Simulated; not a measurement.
# Au on Nb(110): molecular dynamics

Purpose: to see how the atoms of the slab or sheet move when hot. The start is relaxed first. Runs: 90 steps of 3 fs under a Nosé-Hoover thermostat at 300 K; 130 steps of 4.5 fs under a Nosé-Hoover thermostat at 600 K. The slab cell is 2×2, 4 layers thick, and the adsorbate is set down on it by hand.

All numbers below are computed with an electronic-structure code (DFT PBE, plane waves, PAW, scalar-relativistic, no spin polarisation).

### Step 1. The structure to begin with

The cell holds 17 atoms (AuNb16): a = 6.600 Å, b = 5.716 Å, c = 18.000 Å, α = 90.00°, β = 90.00°, γ = 54.74°.

As a file:

```xyz
17
Lattice="6.6000 0.0000 0.0000 3.3000 4.6669 0.0000 0.0000 0.0000 18.0004" Properties=species:S:1:pos:R:3 pbc="T T T"
Nb    0.0000    2.3335    1.0000
Nb    3.3000    2.3335    1.0000
Nb    1.6500    4.6669    1.0000
Nb    4.9500    4.6669    1.0000
Nb    0.0000    0.0000    3.3335
Nb    3.3000    0.0000    3.3335
Nb    1.6500    2.3335    3.3335
Nb    4.9500    2.3335    3.3335
Nb    0.0000    2.3335    5.6669
Nb    3.3000    2.3335    5.6669
Nb    1.6500    4.6669    5.6669
Nb    4.9500    4.6669    5.6669
Nb    0.0000    0.0000    8.0004
Nb    3.3000    0.0000    8.0004
Nb    1.6500    2.3335    8.0004
Nb    4.9500    2.3335    8.0004
Au    4.9168    3.8664   10.6604
```

### Step 2. Preparing the start

input.yaml

```yaml
crystal:
  lattice:
    - [6.6, 0.0, 0.0]
    - [3.3, 4.666905, 0.0]
    - [0.0, 0.0, 18.000357]
  atoms:
    - { symbol: Nb, position: [-0.25, 0.5, 0.0555545] }
    - { symbol: Nb, position: [0.25, 0.5, 0.0555545] }
    - { symbol: Nb, position: [-0.25, 1.0, 0.0555545] }
    - { symbol: Nb, position: [0.25, 1.0, 0.0555545] }
    - { symbol: Nb, position: [0.0, 0.0, 0.1851881] }
    - { symbol: Nb, position: [0.5, 0.0, 0.1851881] }
    - { symbol: Nb, position: [0.0, 0.5, 0.1851881] }
    - { symbol: Nb, position: [0.5, 0.5, 0.1851881] }
    - { symbol: Nb, position: [-0.25, 0.5, 0.3148218] }
    - { symbol: Nb, position: [0.25, 0.5, 0.3148218] }
    - { symbol: Nb, position: [-0.25, 1.0, 0.3148218] }
    - { symbol: Nb, position: [0.25, 1.0, 0.3148218] }
    - { symbol: Nb, position: [0.0, 0.0, 0.4444555] }
    - { symbol: Nb, position: [0.5, 0.0, 0.4444555] }
    - { symbol: Nb, position: [0.0, 0.5, 0.4444555] }
    - { symbol: Nb, position: [0.5, 0.5, 0.4444555] }
    - { symbol: Au, position: [0.330736, 0.828463, 0.5922303] }
basis:
  ecutwfc: 420.0
kpoints:
  mp_grid: { grid: [2, 2, 1] }
hamiltonian:
  xc: pbe
scf:
  occupations: { method: fermi_dirac, width: 0.1 }
  lower_state_search: "off"
relax:
  f_tol: 0.08
  max_steps: 25
  adjacent_minimum: "off"
  constraints: [{ sites: [0, 1, 2, 3] }]
```

Run with:

```
$ dft run input.yaml --threads 2 --pin off --max-ram 5120MiB --backend cpu --events-out ev --progress --plain --runs-dir out
```

The log of the run (excerpt; [...] marks lines left out):

```text
Warning: RAYON_NUM_THREADS=2 ignored (pool sized by the plan → 2); use --threads N
[...]
Pseudopotentials: kind: paw
Pseudopotential: Nb, paw, valence charge 13, recommended cutoff 420 eV (normal), Nb.paw
Pseudopotential: Au, paw, valence charge 19, recommended cutoff 420 eV (normal), Au.paw
Functional definition: PBE
[...]
Crystal: 17 atoms, lattice volume = 554.439 Å³
Basis set: ecut = 420 eV, 10861 PW (Γ), exchange–correlation on 90×80×250 points (8 copies of the dense FFT grid, shifted against one another)
Bands: 137, of which v1, the nominal top of the filled ones, is band 114 counted from 1 (113 counted from 0)
Symmetry: 1 space group operations
Space group: P1 (ITA 1), of the structure as read, at distance tolerance 8.2e-5 Å
[...]
relax step   1: F+E_penalty+E_count = -85977.27326602 eV  Δ(F+E_penalty+E_count) = +0.000e0 eV  max|allowed force component| = 2.097e0 eV/Å  Δτ_max = 0.0000 Å  (7 SCF iters, dr2 threshold 1.00e-4 eV, accepted)
[...]
relax step   5: F+E_penalty+E_count = -85978.23072067 eV  Δ(F+E_penalty+E_count) = -6.703e-2 eV  max|allowed force component| = 7.578e-1 eV/Å  Δτ_max = 0.2000 Å  (6 SCF iters, dr2 threshold 6.49e-5 eV, accepted)
[...]
relax step   6: F+E_penalty+E_count = -85978.27379518 eV  Δ(F+E_penalty+E_count) = -4.307e-2 eV  max|allowed force component| = 4.196e-1 eV/Å  Δτ_max = 0.1201 Å  (6 SCF iters, dr2 threshold 1.00e-4 eV, accepted)
[...]
SCF iter   6: F=-85978.307341 eV  HF=-85978.307341 eV  |F-HF|=8.28e-8  |Δ(HF+E_count)|=   2.12e-7  Δρ=1.21e-5  dr2=1.04e-6  ethr=1.23e-8  ⟨swp⟩=4.0  Hψ=1594  notcnv=0
[...]
```

### Step 3. The output, continued: start relaxed

Output, continued:

```text
relax step   7: F+E_penalty+E_count = -85978.30734066 eV  Δ(F+E_penalty+E_count) = -3.355e-2 eV  max|allowed force component| = 1.067e-1 eV/Å  Δτ_max = 0.0709 Å  (6 SCF iters, dr2 threshold 5.40e-5 eV, accepted)
SCF iter   1: F=—  HF=-85978.325773 eV  |F-HF|=—  |Δ(HF+E_count)|=         —  Δρ=2.32e-3  dr2=7.26e-2  ethr=7.84e-4  ⟨swp⟩=4.0  Hψ=1057  notcnv=0
preconditioner: auto → LDOS  [metal: Δε(μ)=0.051 eV  Ē_g=3.517 eV  σ=0.100 eV  W_gap=0.13  n_scr=116 (ndim 8)  ℏωp=15.0 eV  f_vac=0.361  D(μ)=22.18/eV (n_scr^D=178)  β→1.0]
SCF iter   2: F=—  HF=-85978.323911 eV  |F-HF|=—  |Δ(HF+E_count)|=   1.86e-3  Δρ=1.23e-3  dr2=1.61e-2  ethr=3.20e-5  ⟨swp⟩=2.0  Hψ=1087  notcnv=0
SCF iter   3: F=—  HF=-85978.319981 eV  |F-HF|=—  |Δ(HF+E_count)|=   3.93e-3  Δρ=4.02e-4  dr2=1.25e-3  ethr=7.08e-6  ⟨swp⟩=3.0  Hψ=1050  notcnv=0
SCF iter   4: F=—  HF=-85978.319657 eV  |F-HF|=—  |Δ(HF+E_count)|=   3.23e-4  Δρ=8.04e-5  dr2=6.93e-5  ethr=5.49e-7  ⟨swp⟩=3.0  Hψ=1082  notcnv=0
SCF iter   5: F=—  HF=-85978.318790 eV  |F-HF|=—  |Δ(HF+E_count)|=   8.67e-4  Δρ=3.62e-5  dr2=1.33e-5  ethr=3.05e-8  ⟨swp⟩=2.8  Hψ=979  notcnv=0
SCF iter   6: F=—  HF=-85978.318790 eV  |F-HF|=—  |Δ(HF+E_count)|=   4.21e-7  Δρ=1.15e-5  dr2=2.05e-6  ethr=5.84e-9  ⟨swp⟩=2.5  Hψ=937  notcnv=0
SCF iter   7: F=—  HF=-85978.318790 eV  |F-HF|=—  |Δ(HF+E_count)|=   9.43e-8  Δρ=5.08e-6  dr2=3.32e-7  ethr=9.01e-10  ⟨swp⟩=3.0  Hψ=893  notcnv=0
SCF iter   8: F=-85978.318790 eV  HF=-85978.318790 eV  |F-HF|=7.39e-9  |Δ(HF+E_count)|=   4.76e-8  Δρ=1.27e-6  dr2=1.86e-8  ethr=4.41e-11  ⟨swp⟩=5.0  Hψ=1881  notcnv=0
SCF 8 converged in 8 iterations: F = -85978.318790 eV  dr2 = 1.86e-8
relax step   8: F+E_penalty+E_count = -85978.31878978 eV  Δ(F+E_penalty+E_count) = -1.145e-2 eV  max|allowed force component| = 1.365e-1 eV/Å  Δτ_max = 0.0820 Å  (8 SCF iters, accepted)
SCF iter   1: F=—  HF=-85978.377868 eV  |F-HF|=—  |Δ(HF+E_count)|=         —  Δρ=5.72e-3  dr2=4.53e-1  ethr=1.77e-3  ⟨swp⟩=4.2  Hψ=1126  notcnv=0
preconditioner: auto → LDOS  [metal: Δε(μ)=0.041 eV  Ē_g=3.511 eV  σ=0.100 eV  W_gap=0.10  n_scr=116 (ndim 8)  ℏωp=15.0 eV  f_vac=0.361  D(μ)=21.94/eV (n_scr^D=178)  β→1.0]
SCF iter   2: F=—  HF=-85978.372486 eV  |F-HF|=—  |Δ(HF+E_count)|=   5.38e-3  Δρ=3.24e-3  dr2=1.64e-1  ethr=2.00e-4  ⟨swp⟩=2.5  Hψ=1239  notcnv=0
SCF iter   3: F=—  HF=-85978.345513 eV  |F-HF|=—  |Δ(HF+E_count)|=   2.70e-2  Δρ=8.26e-4  dr2=8.40e-3  ethr=7.21e-5  ⟨swp⟩=2.8  Hψ=1036  notcnv=0
SCF iter   4: F=—  HF=-85978.344275 eV  |F-HF|=—  |Δ(HF+E_count)|=   1.24e-3  Δρ=2.60e-4  dr2=1.73e-3  ethr=3.70e-6  ⟨swp⟩=3.0  Hψ=1067  notcnv=0
SCF iter   5: F=—  HF=-85978.344250 eV  |F-HF|=—  |Δ(HF+E_count)|=   2.48e-5  Δρ=1.41e-4  dr2=2.36e-4  ethr=7.63e-7  ⟨swp⟩=2.0  Hψ=792  notcnv=0
SCF iter   6: F=—  HF=-85978.344220 eV  |F-HF|=—  |Δ(HF+E_count)|=   2.94e-5  Δρ=3.06e-5  dr2=1.27e-5  ethr=1.04e-7  ⟨swp⟩=2.8  Hψ=1027  notcnv=0
SCF iter   7: F=—  HF=-85978.343326 eV  |F-HF|=—  |Δ(HF+E_count)|=   8.94e-4  Δρ=1.38e-5  dr2=3.67e-6  ethr=5.58e-9  ⟨swp⟩=2.5  Hψ=804  notcnv=0
SCF iter   8: F=—  HF=-85978.343327 eV  |F-HF|=—  |Δ(HF+E_count)|=   4.91e-7  Δρ=3.54e-6  dr2=1.36e-7  ethr=1.62e-9  ⟨swp⟩=2.0  Hψ=766  notcnv=0
SCF iter   9: F=-85978.343327 eV  HF=-85978.343327 eV  |F-HF|=4.10e-9  |Δ(HF+E_count)|=   1.40e-8  Δρ=1.14e-6  dr2=1.37e-8  ethr=4.41e-11  ⟨swp⟩=5.0  Hψ=2018  notcnv=0
SCF 9 converged in 9 iterations: F = -85978.343327 eV  dr2 = 1.37e-8
relax step   9: F+E_penalty+E_count = -85978.34332685 eV  Δ(F+E_penalty+E_count) = -2.454e-2 eV  max|allowed force component| = 1.736e-1 eV/Å  Δτ_max = 0.1976 Å  (9 SCF iters, accepted)
SCF iter   1: F=—  HF=-85978.410427 eV  |F-HF|=—  |Δ(HF+E_count)|=         —  Δρ=5.87e-3  dr2=4.28e-1  ethr=1.91e-3  ⟨swp⟩=4.0  Hψ=1127  notcnv=0
preconditioner: auto → LDOS  [metal: Δε(μ)=0.040 eV  Ē_g=3.516 eV  σ=0.100 eV  W_gap=0.10  n_scr=116 (ndim 8)  ℏωp=15.0 eV  f_vac=0.362  D(μ)=21.78/eV (n_scr^D=178)  β→1.0]
SCF iter   2: F=—  HF=-85978.397773 eV  |F-HF|=—  |Δ(HF+E_count)|=   1.27e-2  Δρ=3.15e-3  dr2=1.56e-1  ethr=1.89e-4  ⟨swp⟩=3.0  Hψ=1185  notcnv=0
SCF iter   3: F=—  HF=-85978.373146 eV  |F-HF|=—  |Δ(HF+E_count)|=   2.46e-2  Δρ=9.04e-4  dr2=9.37e-3  ethr=6.86e-5  ⟨swp⟩=2.8  Hψ=1069  notcnv=0
SCF iter   4: F=—  HF=-85978.370734 eV  |F-HF|=—  |Δ(HF+E_count)|=   2.41e-3  Δρ=2.51e-4  dr2=1.66e-3  ethr=4.13e-6  ⟨swp⟩=3.0  Hψ=1085  notcnv=0
SCF iter   5: F=—  HF=-85978.370716 eV  |F-HF|=—  |Δ(HF+E_count)|=   1.81e-5  Δρ=1.44e-4  dr2=2.78e-4  ethr=7.32e-7  ⟨swp⟩=2.5  Hψ=875  notcnv=0
SCF iter   6: F=-85978.370676 eV  HF=-85978.370674 eV  |F-HF|=1.66e-6  |Δ(HF+E_count)|=   4.16e-5  Δρ=2.57e-5  dr2=3.36e-6  ethr=1.33e-8  ⟨swp⟩=3.8  Hψ=2470  notcnv=0
SCF 10 converged in 6 iterations: F = -85978.370676 eV  dr2 = 3.36e-6
relax step  10: F+E_penalty+E_count = -85978.37067595 eV  Δ(F+E_penalty+E_count) = -2.735e-2 eV  max|allowed force component| = 1.259e-1 eV/Å  Δτ_max = 0.1945 Å  (6 SCF iters, dr2 threshold 3.01e-5 eV, accepted)
SCF iter   1: F=—  HF=-85978.384066 eV  |F-HF|=—  |Δ(HF+E_count)|=         —  Δρ=2.50e-3  dr2=9.04e-2  ethr=3.34e-4  ⟨swp⟩=4.0  Hψ=993  notcnv=0
preconditioner: auto → LDOS  [metal: Δε(μ)=0.057 eV  Ē_g=3.534 eV  σ=0.100 eV  W_gap=0.14  n_scr=116 (ndim 8)  ℏωp=15.0 eV  f_vac=0.363  D(μ)=22.23/eV (n_scr^D=180)  β→1.0]
SCF iter   2: F=—  HF=-85978.380254 eV  |F-HF|=—  |Δ(HF+E_count)|=   3.81e-3  Δρ=1.11e-3  dr2=1.24e-2  ethr=3.98e-5  ⟨swp⟩=2.0  Hψ=1124  notcnv=0
SCF iter   3: F=—  HF=-85978.377659 eV  |F-HF|=—  |Δ(HF+E_count)|=   2.60e-3  Δρ=4.91e-4  dr2=2.58e-3  ethr=5.47e-6  ⟨swp⟩=3.0  Hψ=1043  notcnv=0
SCF iter   4: F=—  HF=-85978.376182 eV  |F-HF|=—  |Δ(HF+E_count)|=   1.48e-3  Δρ=1.13e-4  dr2=1.07e-4  ethr=1.13e-6  ⟨swp⟩=2.8  Hψ=1058  notcnv=0
SCF iter   5: F=—  HF=-85978.376164 eV  |F-HF|=—  |Δ(HF+E_count)|=   1.82e-5  Δρ=3.74e-5  dr2=1.57e-5  ethr=4.71e-8  ⟨swp⟩=2.8  Hψ=1082  notcnv=0
SCF iter   6: F=-85978.376165 eV  HF=-85978.376165 eV  |F-HF|=1.22e-7  |Δ(HF+E_count)|=   1.01e-6  Δρ=1.17e-5  dr2=1.03e-6  ethr=3.67e-9  ⟨swp⟩=5.0  Hψ=1868  notcnv=0
SCF 11 converged in 6 iterations: F = -85978.376165 eV  dr2 = 1.03e-6
relax step  11: F+E_penalty+E_count = -85978.37616460 eV  Δ(F+E_penalty+E_count) = -5.489e-3 eV  max|allowed force component| = 8.072e-2 eV/Å  Δτ_max = 0.0733 Å  (6 SCF iters, dr2 threshold 8.34e-6 eV, accepted)
SCF iter   1: F=—  HF=-85978.385075 eV  |F-HF|=—  |Δ(HF+E_count)|=         —  Δρ=1.72e-3  dr2=2.46e-2  ethr=1.47e-4  ⟨swp⟩=3.0  Hψ=996  notcnv=0
preconditioner: auto → LDOS  [metal: Δε(μ)=0.058 eV  Ē_g=3.535 eV  σ=0.100 eV  W_gap=0.14  n_scr=116 (ndim 8)  ℏωp=15.0 eV  f_vac=0.363  D(μ)=22.53/eV (n_scr^D=188)  β→1.0]
SCF iter   2: F=—  HF=-85978.383280 eV  |F-HF|=—  |Δ(HF+E_count)|=   1.79e-3  Δρ=9.56e-4  dr2=1.24e-2  ethr=1.08e-5  ⟨swp⟩=3.0  Hψ=1087  notcnv=0
SCF iter   3: F=—  HF=-85978.381100 eV  |F-HF|=—  |Δ(HF+E_count)|=   2.18e-3  Δρ=3.10e-4  dr2=1.29e-3  ethr=5.46e-6  ⟨swp⟩=2.2  Hψ=942  notcnv=0
SCF iter   4: F=—  HF=-85978.380824 eV  |F-HF|=—  |Δ(HF+E_count)|=   2.77e-4  Δρ=6.28e-5  dr2=3.20e-5  ethr=5.70e-7  ⟨swp⟩=3.0  Hψ=1045  notcnv=0
SCF iter   5: F=—  HF=-85978.379932 eV  |F-HF|=—  |Δ(HF+E_count)|=   8.92e-4  Δρ=1.67e-5  dr2=1.80e-6  ethr=1.41e-8  ⟨swp⟩=2.0  Hψ=993  notcnv=0
SCF iter   6: F=—  HF=-85978.379932 eV  |F-HF|=—  |Δ(HF+E_count)|=   5.61e-7  Δρ=6.10e-6  dr2=3.39e-7  ethr=7.92e-10  ⟨swp⟩=3.0  Hψ=1009  notcnv=0
SCF iter   7: F=-85978.379932 eV  HF=-85978.379932 eV  |F-HF|=2.50e-8  |Δ(HF+E_count)|=   4.96e-8  Δρ=2.23e-6  dr2=5.52e-8  ethr=4.41e-11  ⟨swp⟩=5.0  Hψ=2072  notcnv=0
SCF 12 converged in 7 iterations: F = -85978.379932 eV  dr2 = 5.52e-8
relax step  12: F+E_penalty+E_count = -85978.37993237 eV  Δ(F+E_penalty+E_count) = -3.768e-3 eV  max|allowed force component| = 3.536e-2 eV/Å  Δτ_max = 0.0298 Å  (7 SCF iters, accepted)
SCF converged after 7 iterations
Free energy (F): -85978.379932 eV
Harris-Foulkes:  -85978.379932 eV  (|F-HF|=2.50e-8)
Internal energy: -85977.641992 eV  (E = F + TS)
E sigma→0 (E₀):  -85978.010962 eV
Entropy (-TS):   -0.737940 eV (-43.408 meV/atom)
Fermi energy:    8.158148 eV
--- Per-component energies (eV) ---
  E_band       = -3574.645307
  E_kinetic    = 6909.635324
  E_local      = -100771.557209  (includes V_loc(G=0)·N_el)
  E_nonlocal   = 1994.682194
  E_hartree    = 47023.999668
  E_xc         = -3027.415409
  E_vxc        = -3669.531070  (∫ρ·V_xc dr)
  E_paw        = -58881.993341  (= ΣΔE_a)
  E_vpaw       = -2085.888875  (= ΣTr[D̂ρ^β])
  E_aug_tail   = 0.001516  (compensation charges beyond the density's cutoff)
  E_ewald      = 20775.005264
  E_smearing   = -0.737940  (= −TS)
  E_closure    = -0.000000  (closes the sum)
  Σ components = -85978.379932   (vs F -85978.379932, Δ=0.00e0)
--- Forces (eV/Å), atoms counted from 1 ---
  atom   1  Nb     0.00332657    -0.00011448    -0.02054233
  atom   2  Nb    -0.00317263    -0.00026905    -0.02324186
  atom   3  Nb     0.00003656    -0.00258141     0.13695352
  atom   4  Nb     0.00009235     0.00183405    -0.09461302
  atom   5  Nb     0.00485048     0.00540510     0.00225016
  atom   6  Nb    -0.00481210     0.00512851     0.00166065
  atom   7  Nb    -0.00028098    -0.00240010    -0.01919120
  atom   8  Nb    -0.00005555    -0.01164246     0.02543912
  atom   9  Nb    -0.03285895    -0.00327988    -0.00739957
  atom  10  Nb     0.03204226    -0.00419320    -0.00699970
  atom  11  Nb    -0.00014731    -0.02796417     0.03318311
  atom  12  Nb     0.00112548    -0.02234462    -0.00116293
  atom  13  Nb    -0.02529339     0.02304044     0.00523410
  atom  14  Nb     0.02258503     0.02392703     0.00334946
  atom  15  Nb     0.00179427    -0.00214829     0.00433972
  atom  16  Nb     0.00124065     0.00744172    -0.00392031
  atom  17  Au    -0.00047035     0.01014516    -0.03536271
  max |Σ_I F_I| component: 2.38e-5 eV/Å
--- Relaxed structure (12 steps of the walk, 12 accepted, 0 SCFs on fresh bases) ---
  F+E_penalty+E_count = -85978.37993237 eV   max|allowed force component| = 3.536e-2 eV/Å
  atoms:
    - { symbol: Nb, position: [-0.25, 0.5, 0.05555449999999999] }
    - { symbol: Nb, position: [0.25, 0.5, 0.05555449999999999] }
    - { symbol: Nb, position: [-0.25, 1.0, 0.05555449999999999] }
    - { symbol: Nb, position: [0.2499999999999999, 1.0, 0.05555449999999999] }
    - { symbol: Nb, position: [0.00011301445339713918, -0.00016687951218615087, 0.18100457627134167] }
    - { symbol: Nb, position: [0.5000591268885027, -0.0001441029457322786, 0.18100839492476725] }
    - { symbol: Nb, position: [0.00040097450308734794, 0.4992047865291178, 0.18312687480039275] }
    - { symbol: Nb, position: [0.4996429490055189, 0.5007471853774957, 0.18287120715108462] }
    - { symbol: Nb, position: [-0.24933591537942798, 0.4995184442960495, 0.31439231320814687] }
    - { symbol: Nb, position: [0.24985140927429436, 0.4995274320988828, 0.31438085260376225] }
    - { symbol: Nb, position: [-0.25009464791411634, 1.000209650876166, 0.3101067242463277] }
    - { symbol: Nb, position: [0.25018344306290885, 0.9996439257404399, 0.3153196396403971] }
    - { symbol: Nb, position: [-0.032500607148045174, -0.0020870529727418058, 0.44406095546687974] }
    - { symbol: Nb, position: [0.5342729150500707, -0.001274327565518348, 0.4440781426118484] }
    - { symbol: Nb, position: [0.017408785552398748, 0.4648207836200219, 0.4378810906400917] }
    - { symbol: Nb, position: [0.4848242389662599, 0.5307439060599832, 0.437842380539921] }
    - { symbol: Au, position: [0.2532132474873044, 0.993645946614118, 0.5542692732202947] }
```

Wall time 93 s (2 threads of Arm Neoverse V2, shared host); peak memory 1.2 GiB.

Step by step:

```
step  energy from step 1 (eV/cell)  largest force component (eV/Å)
   1                        0.0000                          2.0970
   2                       -0.4595                          1.7067
   3                       -0.7488                          0.8249
   4                       -0.8904                          0.5273
   5                       -0.9575                          0.7578
   6                       -1.0005                          0.4196
   7                       -1.0341                          0.1067
   8                       -1.0455                          0.1365
   9                       -1.0701                          0.1736
  10                       -1.0974                          0.1259
  11                       -1.1029                          0.0807
  12                       -1.1067                          0.0354
```

Step 1 is the start. 4 atoms are held fixed.

Largest move: Au17, 1.03 Å.

### Step 4. Run 1

90 steps of 3 fs under a Nosé-Hoover thermostat at 300 K, from the relaxed start.

input.yaml

```yaml
crystal:
  lattice:
    - [6.6, 0.0, 0.0]
    - [3.3, 4.666905, 0.0]
    - [0.0, 0.0, 18.000357]
  atoms:
    - { symbol: Nb, position: [-0.25, 0.5, 0.0555545] }
    - { symbol: Nb, position: [0.25, 0.5, 0.0555545] }
    - { symbol: Nb, position: [-0.25, 1.0, 0.0555545] }
    - { symbol: Nb, position: [0.25, 1.0, 0.0555545] }
    - { symbol: Nb, position: [0.00011301, -0.00016688, 0.18100458] }
    - { symbol: Nb, position: [0.50005913, -0.0001441, 0.18100839] }
    - { symbol: Nb, position: [0.00040097, 0.49920479, 0.18312687] }
    - { symbol: Nb, position: [0.49964295, 0.50074719, 0.18287121] }
    - { symbol: Nb, position: [-0.24933592, 0.49951844, 0.31439231] }
    - { symbol: Nb, position: [0.24985141, 0.49952743, 0.31438085] }
    - { symbol: Nb, position: [-0.25009465, 1.00020965, 0.31010672] }
    - { symbol: Nb, position: [0.25018344, 0.99964393, 0.31531964] }
    - { symbol: Nb, position: [-0.03250061, -0.00208705, 0.44406096] }
    - { symbol: Nb, position: [0.53427292, -0.00127433, 0.44407814] }
    - { symbol: Nb, position: [0.01740879, 0.46482078, 0.43788109] }
    - { symbol: Nb, position: [0.48482424, 0.53074391, 0.43784238] }
    - { symbol: Au, position: [0.25321325, 0.99364595, 0.55426927] }
basis:
  ecutwfc: 420.0
kpoints:
  mp_grid: { grid: [2, 2, 1] }
hamiltonian:
  xc: pbe
scf:
  occupations: { method: fermi_dirac, width: 0.1 }
  lower_state_search: "off"
md:
  timestep: 3
  n_steps: 90
  ensemble: nvt_nose_hoover
  temperature: 300.0
  initial_velocities: maxwell_boltzmann
  seed: 231657
  nose_hoover: { tau: 50.0, chain_length: 5 }
  constraints: [{ sites: [0, 1, 2, 3] }]
```

Run with:

```
$ dft run input.yaml --threads 2 --pin off --max-ram 5120MiB --backend cpu --events-out ev --progress --plain --runs-dir out
```

The log of the run (excerpt; [...] marks lines left out):

```text
Warning: md: disabling space-group detection — thermal motion breaks the input geometry's symmetry, so no spatial operation reduces the k-mesh or symmetrises the density; time reversal is kept, so that k and −k are solved as one point where they differ and the mesh holds both, and exact [...]
Warning: RAYON_NUM_THREADS=2 ignored (pool sized by the plan → 2); use --threads N
[...]
[... 3 set-up lines as earlier in the session ...]
[...]
md step    12: t =    36.00 fs  T =   146.9 K  F+E_penalty+E_count = -85978.10216133 eV  E_kin = 0.246812 eV  conserved = -85977.87527585 eV  (3 SCF iters)
[...]
md step    18: t =    54.00 fs  T =   106.3 K  F+E_penalty+E_count = -85977.99164398 eV  E_kin = 0.178611 eV  conserved = -85977.87517094 eV  (2 SCF iters)
[...]
md step    23: t =    69.00 fs  T =   144.0 K  F+E_penalty+E_count = -85977.99904256 eV  E_kin = 0.241899 eV  conserved = -85977.87529598 eV  (3 SCF iters)
md step    24: t =    72.00 fs  T =   156.5 K  F+E_penalty+E_count = -85978.00823471 eV  E_kin = 0.263057 eV  conserved = -85977.87533089 eV  (3 SCF iters)
```

### Step 5. The output, continued: dynamics from the start

Output, continued (excerpt; [...] marks lines left out):

```text
md step    25: t =    75.00 fs  T =   169.5 K  F+E_penalty+E_count = -85978.01860366 eV  E_kin = 0.284896 eV  conserved = -85977.87536493 eV  (3 SCF iters)
[...]
md step    41: t =   123.00 fs  T =   259.0 K  F+E_penalty+E_count = -85978.02519728 eV  E_kin = 0.435208 eV  conserved = -85977.87530922 eV  (3 SCF iters)
[...]
  atom   4  Nb     0.11892868     0.29228298     0.09105466
  atom   5  Nb     0.03034177    -0.78817759     0.39061873
  atom   6  Nb    -0.79760372     0.03187696     0.36268127
  atom   7  Nb     0.12089083     0.15241702     0.24901687
  atom   8  Nb    -0.95418170    -0.31134704     0.17974916
[...]
--- MD trajectory: 90 steps, t = 0.0 → 270.0 fs ---
  final state: T = 313.2 K   F+E_penalty+E_count = -85977.66763833 eV   E_kin = 0.526305 eV
  conserved energy: peak-to-peak 9.487e-4 eV (5.581e-5 eV/atom) over 270.0 fs
```

It took 9 min on 2 threads of Arm Neoverse V2, shared host; peak memory 1.3 GiB.

(Continued in part 2 of 3.)
